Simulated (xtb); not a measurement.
**WClF5 (SMILES [F][W]([F])([F])([F])([F])[Cl]): GFN1-xTB**

Aim: the vertical ionisation energy of WClF5 at GFN1-xTB, from 2 runs. 

The calculation is run with xtb 6.7.1.

3 further runs of the same task are left out: 3 set aside as unsound or not needed.

### 1 Starting point

The species is WClF5 (7 atoms), meant as a singlet with charge 0. As SMILES, `[F][W]([F])([F])([F])([F])[Cl]`. The shape comes from GFN2-xTB, which is rough for such elements, and wasn't checked as a minimum.

Bond lengths: W1–Cl2 2.264 Å, W1–F3 1.847 Å, W1–F4 1.829 Å, W1–F5 1.829 Å, W1–F6 1.829 Å, W1–F7 1.829 Å. Some angles: Cl2–W1–F3 179.9°, Cl2–W1–F4 91.4°, Cl2–W1–F5 91.4°, Cl2–W1–F6 91.4°, Cl2–W1–F7 91.3°, F3–W1–F4 88.7°, F3–W1–F5 88.6°, F3–W1–F6 88.6°, F3–W1–F7 88.7°, F4–W1–F5 177.3°.

### 2 Energy and gradient at GFN1-xTB

xcontrol

```
$chrg 0
$spin 0
$end
```

geom.xyz

```xyz
7
ClF5W
W      0.00068000    -0.00019000    -0.03454000
Cl    -0.01700000    -0.01095000     2.22903000
F      0.01365000     0.00991000    -1.88176000
F      1.82965000     0.00570000    -0.06410000
F     -1.82766000    -0.00448000    -0.09242000
F     -0.00460000     1.82868000    -0.07033000
F      0.00527000    -1.82867000    -0.08589000
```

The run is started by

```bash
$ xtb --gfn 1 --json -I xcontrol --grad -- geom.xyz > geom.out
```

The log of the run, shortened:

```text
* xtb version 6.7.1
[...]
          :  # basis functions                  40          :
[...]
          :  # electrons                        48          :
[...]
          :  Hamiltonian                  GFN1-xTB          :
[...]
          :  net charge                          0          :
          :  unpaired electrons                  0          :
[...]
   *** convergence criteria satisfied after 9 iterations ***
[...]
         ::                     SUMMARY                     ::
         :::::::::::::::::::::::::::::::::::::::::::::::::::::
         :: total energy             -32.639245449066 Eh    ::
         :: gradient norm              0.096445422135 Eh/a0 ::
         :: HOMO-LUMO gap              5.208155707365 eV    ::
         ::.................................................::
         :: SCC energy               -32.673856271923 Eh    ::
         :: -> electrostatic           0.233490347491 Eh    ::
         :: repulsion energy           0.037007573967 Eh    ::
         :: dispersion energy         -0.002396751111 Eh    ::
         :: halogen bond corr.         0.000000000000 Eh    ::
         :: add. restraining           0.000000000000 Eh    ::
         :: total charge               0.000000000000 e     ::
         :::::::::::::::::::::::::::::::::::::::::::::::::::::
[...]
        24        2.0000           -0.5082238             -13.8295 (HOMO)
        25                         -0.3168276              -8.6213 (LUMO)
[...]
     #   Z sym  total        # sym  WBO       # sym  WBO       # sym  WBO
 ---------------------------------------------------------------------------
     1  74 W    5.185 --     2 Cl   0.949     3 F    0.867     6 F    0.842
                             5 F    0.842     4 F    0.842     7 F    0.842
     2  17 Cl   1.054 --     1 W    0.949
     3   9 F    0.973 --     1 W    0.867
     4   9 F    0.944 --     1 W    0.842
     5   9 F    0.944 --     1 W    0.842
     6   9 F    0.944 --     1 W    0.842
     7   9 F    0.944 --     1 W    0.842
 ---------------------------------------------------------------------------
[...]
          | TOTAL ENERGY              -32.639245449066 Eh   |
          | GRADIENT NORM               0.096445422135 Eh/α |
          | HOMO-LUMO GAP               5.208155707365 eV   |
           -------------------------------------------------
[...]
```

Standard error:

```text
normal termination of xtb
```

Wall time 0.034 s (1 thread of Intel Xeon Platinum 8488C (Sapphire Rapids), shared host).

### 3 The doublet cation at the same level

coord

```
$coord angs
     0.0006800    -0.0001900    -0.0345400  W
    -0.0170000    -0.0109500     2.2290300  Cl
     0.0136500     0.0099100    -1.8817600  F
     1.8296500     0.0057000    -0.0641000  F
    -1.8276600    -0.0044800    -0.0924200  F
    -0.0046000     1.8286800    -0.0703300  F
     0.0052700    -1.8286700    -0.0858900  F
$end
```

The run is started by

```bash
$ xtb coord --json --gfn 1 --grad --chrg 1 --uhf 1 -P 1 > coord.out 2> xtb.err
```

The log of the run, shortened:

```text
* xtb version 6.7.1
[...]
          :  # basis functions                  40          :
[...]
          :  # electrons                        47          :
[...]
          :  Hamiltonian                  GFN1-xTB          :
[...]
          :  net charge                          1          :
          :  unpaired electrons                  1          :
[...]
   *** convergence criteria satisfied after 18 iterations ***
[...]
         ::                     SUMMARY                     ::
         :::::::::::::::::::::::::::::::::::::::::::::::::::::
         :: total energy             -32.026339203739 Eh    ::
         :: gradient norm              0.144367020249 Eh/a0 ::
         :: HOMO-LUMO gap              5.730266335672 eV    ::
         ::.................................................::
         :: SCC energy               -32.060950026595 Eh    ::
         :: -> electrostatic           0.340098474311 Eh    ::
         :: repulsion energy           0.037007573967 Eh    ::
         :: dispersion energy         -0.002396751111 Eh    ::
         :: halogen bond corr.         0.000000000000 Eh    ::
         :: add. restraining           0.000000000000 Eh    ::
         :: total charge               0.999999999997 e     ::
         :::::::::::::::::::::::::::::::::::::::::::::::::::::
[...]
        24        1.6474           -0.7253483             -19.7377 (HOMO)
        25                         -0.5147649             -14.0075 (LUMO)
[...]
     #   Z sym  total        # sym  WBO       # sym  WBO       # sym  WBO
 ---------------------------------------------------------------------------
     1  74 W    5.011 --     3 F    0.899     4 F    0.852     6 F    0.852
                             7 F    0.852     5 F    0.852     2 Cl   0.705
     2  17 Cl   0.813 --     1 W    0.705
     3   9 F    1.001 --     1 W    0.899
     4   9 F    0.961 --     1 W    0.852
     5   9 F    0.961 --     1 W    0.852
     6   9 F    0.961 --     1 W    0.852
     7   9 F    0.961 --     1 W    0.852
 ---------------------------------------------------------------------------
[...]
          | TOTAL ENERGY              -32.026339203739 Eh   |
          | GRADIENT NORM               0.144367020249 Eh/α |
          | HOMO-LUMO GAP               5.730266335672 eV   |
           -------------------------------------------------
[...]
```

Standard error:

```text
normal termination of xtb
```

Wall time 0.034 s (1 thread of Intel Xeon Platinum 8488C (Sapphire Rapids), shared host).

### 4 Results

Level: GFN1-xTB.

| quantity | value |
| --- | --- |
| singlet WClF5: total energy | -32.63925 Eh |
| singlet WClF5: dipole moment | 0.20 D |
| singlet WClF5: HOMO energy | -13.83 eV |
| singlet WClF5: LUMO energy | -8.62 eV |
| singlet WClF5: HOMO–LUMO gap | 5.21 eV |
| singlet WClF5: dispersion energy | -6.29 kJ/mol |
| singlet WClF5: largest force on an atom | 2.055 eV/Å |
| doublet cation: total energy | -32.02634 Eh |
| doublet cation: HOMO energy (partly filled) | -19.74 eV |
| doublet cation: LUMO energy | -14.01 eV |
| doublet cation: dispersion energy | -6.29 kJ/mol |
| doublet cation: largest force on an atom | 4.846 eV/Å |
| vertical ionisation energy (to the doublet cation) | 16.678 eV |

In words: Removing an electron at fixed nuclei costs 16.68 eV (1609 kJ/mol). The largest force (singlet WClF5) is 2.06 eV/Å: the shape isn't a stationary point for this species at this level. No empirical shift is applied, and without it xTB methods put this difference several eV too high. Mulliken charges (singlet WClF5) run from -0.49 on F7 to +2.83 on W1. Mulliken charges (doublet cation) run from -0.44 on F4 to +2.94 on W1.
